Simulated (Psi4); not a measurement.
# CH4Sb (SMILES [CH3][SbH]) at U-wB97X-D/def2-TZVPD (core potential, sweep point 6)

Aim: the vertical ionisation energy of CH4Sb at U-wB97X-D/def2-TZVPD (core potential, sweep point 6), from 2 runs. 

The calculation is run with Psi4 1.11.

4 further runs of the same task are left out: 4 set aside as unsound or not needed.

## (1) The system as given

CH4Sb has 6 atoms, charge 0, and is taken as a doublet. SMILES: `[CH3][SbH]`. The coordinates come from a PBE0-D4/def2-TZVP relaxation.

Bond lengths: C1–Sb2 2.162 Å, C1–H3 1.090 Å, C1–H4 1.089 Å, C1–H5 1.090 Å, Sb2–H6 1.716 Å. Angles: C1–Sb2–H6 92.8°, Sb2–C1–H3 109.9°, Sb2–C1–H4 109.1°, Sb2–C1–H5 109.9°, H3–C1–H4 109.4°, H3–C1–H5 109.1°, H4–C1–H5 109.5°.

## (2) A single-point energy at U-wB97X-D/def2-TZVPD (core potential, sweep point 6)

Input file calc.dat:

```
memory 1.6 GB

molecule mol {
  0 2
  C     -0.222200    -0.364200    -0.463900
  Sb     0.247900     0.031100     1.609100
  H     -0.906500     0.396400    -0.840600
  H     -0.691100    -1.344500    -0.542000
  H      0.690200    -0.349600    -1.060500
  H      0.924000     1.566800     1.251600
  symmetry c1
}

set {
  reference uks
  puream true
  scf_type pk
  dft_radial_points 99
  dft_spherical_points 590
  maxiter 150
}

result, w = energy("wb97x-d/def2-TZVPD", return_wfn=True)
```

On the command line:

```bash
$ psi4 -i calc.dat -o calc.out -n 1
```

calc.out, shortened:

```text
[...]
    !!!  WARNING: ECP capability is in beta. Please check occupations closely.  !!!
[...]
  Running in c1 symmetry.
[...]
  Nuclear repulsion =   65.498277813028523
[...]
  Multiplicity = 2
[...]
  Nalpha       = 17
  Nbeta        = 16
[...]
    Number of basis functions: 129
[...]
   @UKS iter   1:  -280.45029864387044   -1.58037e+00   6.79817e-03 ADIIS/DIIS
[...]
   @UKS iter   9:  -280.81055013053833   -3.79606e-08   4.13144e-07 DIIS
[...]
   @S^2 Observed:                7.524663458E-01
[...]
    Orbital Energies [Eh]
    ---------------------
    Alpha Occupied:
       1A    -10.284150     2A     -5.816939     3A     -4.041075
       4A     -4.038399     5A     -4.034494     6A     -1.384030
       7A     -1.383242     8A     -1.380508     9A     -1.379801
      10A     -1.377477    11A     -0.798298    12A     -0.628620
      13A     -0.498126    14A     -0.497206    15A     -0.395845
      16A     -0.344397    17A     -0.275911
    Alpha Virtual:
      18A      0.044841    19A      0.062790    20A      0.087999
      21A      0.119023    22A      0.122021    23A      0.133247
      24A      0.140587    25A      0.146104    26A      0.156504
[...]
  @UKS Final Energy:  -280.81055013053833
   => Energetics <=
    Nuclear Repulsion Energy =             65.4982778130285226
    One-Electron Energy =                -603.9061373371005175
    Two-Electron Energy =                 275.6123443422116566
    DFT Exchange-Correlation Energy =     -18.0135417966186679
    Empirical Dispersion Energy =          -0.0014931520592998
    VV10 Nonlocal Energy =                  0.0000000000000000
    Total Energy =                       -280.8105501305383314
[...]
 Multipole Moments:
 ------------------------------------------------------------------------------------
     Multipole            Electronic (a.u.)      Nuclear  (a.u.)        Total (a.u.)
 ------------------------------------------------------------------------------------
 L = 1.  Multiply by 2.5417464519 to convert [e a0] to [Debye]
 Dipole X            :          4.0633945           -4.1561181           -0.0927236
 Dipole Y            :          1.9898043           -2.1147617           -0.1249575
 Dipole Z            :         22.8433569          -23.0894279           -0.2460710
 Magnitude           :                                                    0.2911408
[...]
```

Wall time 47 s (1 thread of AMD EPYC 7R43 (Zen 3), shared host); peak memory 1.1 GiB.

## (3) The singlet cation

Input file job.inp:

```
memory 1600 mb

molecule {
  1 1
  C     -0.222200    -0.364200    -0.463900
  Sb     0.247900     0.031100     1.609100
  H     -0.906500     0.396400    -0.840600
  H     -0.691100    -1.344500    -0.542000
  H      0.690200    -0.349600    -1.060500
  H      0.924000     1.566800     1.251600
  symmetry c1
}

set globals {
  puream               true
  scf_type             pk
  dft_radial_points    99
  dft_spherical_points 590
}

e = energy('wb97x-d/def2-TZVPD')
```

On the command line:

```bash
$ psi4 -n 1 job.inp job.out
```

job.out, shortened:

```text
[...]
    !!!  WARNING: ECP capability is in beta. Please check occupations closely.  !!!
[...]
  Running in c1 symmetry.
[...]
  Nuclear repulsion =   65.498277813028523
[...]
  Multiplicity = 1
[...]
  Nalpha       = 16
  Nbeta        = 16
[...]
    Number of basis functions: 129
[...]
   @RKS iter   1:  -280.28554942179335   -1.41562e+00   5.77974e-03 ADIIS/DIIS
[...]
   @RKS iter   8:  -280.51676926114408   -2.67278e-07   8.34236e-07 DIIS
[...]
    Orbital Energies [Eh]
    ---------------------
    Doubly Occupied:
       1A    -10.496071     2A     -6.106932     3A     -4.341104
       4A     -4.323387     5A     -4.319197     6A     -1.681402
       7A     -1.676750     8A     -1.673152     9A     -1.660670
      10A     -1.658195    11A     -1.011930    12A     -0.867285
      13A     -0.702149    14A     -0.699678    15A     -0.626751
      16A     -0.578829
[...]
  @RKS Final Energy:  -280.51676926114408
   => Energetics <=
    Nuclear Repulsion Energy =             65.4982778130285226
    One-Electron Energy =                -595.3126349804324491
    Two-Electron Energy =                 267.1843912936018910
    DFT Exchange-Correlation Energy =     -17.8853102352826916
    Empirical Dispersion Energy =          -0.0014931520592998
    VV10 Nonlocal Energy =                  0.0000000000000000
    Total Energy =                       -280.5167692611440771
[...]
 Multipole Moments:
 ------------------------------------------------------------------------------------
     Multipole            Electronic (a.u.)      Nuclear  (a.u.)        Total (a.u.)
 ------------------------------------------------------------------------------------
 L = 1.  Multiply by 2.5417464519 to convert [e a0] to [Debye]
 Dipole X            :          4.0934386           -4.1561181           -0.0626795
 Dipole Y            :          2.1209824           -2.1147617            0.0062207
 Dipole Z            :         22.6098939          -23.0894279           -0.4795340
 Magnitude           :                                                    0.4836531
[...]
```

Run time: 25 s. Hardware: 1 thread of AMD EPYC 7R43 (Zen 3), shared host; peak memory 1.1 GiB.

## (4) What came out

At U-wB97X-D/def2-TZVPD (core potential, sweep point 6):

```
                                          quantity          value
                       doublet CH4Sb: total energy  -280.81055 Eh
                      doublet CH4Sb: dipole moment         0.74 D
 doublet CH4Sb: HOMO energy (highest over α and β)       -7.51 eV
  doublet CH4Sb: LUMO energy (lowest over α and β)       -1.43 eV
                  doublet CH4Sb: dispersion energy   -3.92 kJ/mol
                               doublet CH4Sb: ⟨S²⟩          0.752
                      singlet cation: total energy  -280.51677 Eh
                       singlet cation: HOMO energy      -15.75 eV
                       singlet cation: LUMO energy       -8.53 eV
                     singlet cation: HOMO–LUMO gap        7.22 eV
                 singlet cation: dispersion energy   -3.92 kJ/mol
vertical ionisation energy (to the singlet cation)       7.994 eV
```

**Reading.** Removing an electron at fixed nuclei costs 7.99 eV (771 kJ/mol). Only the singlet of the ionised species was computed; a triplet could lie lower.
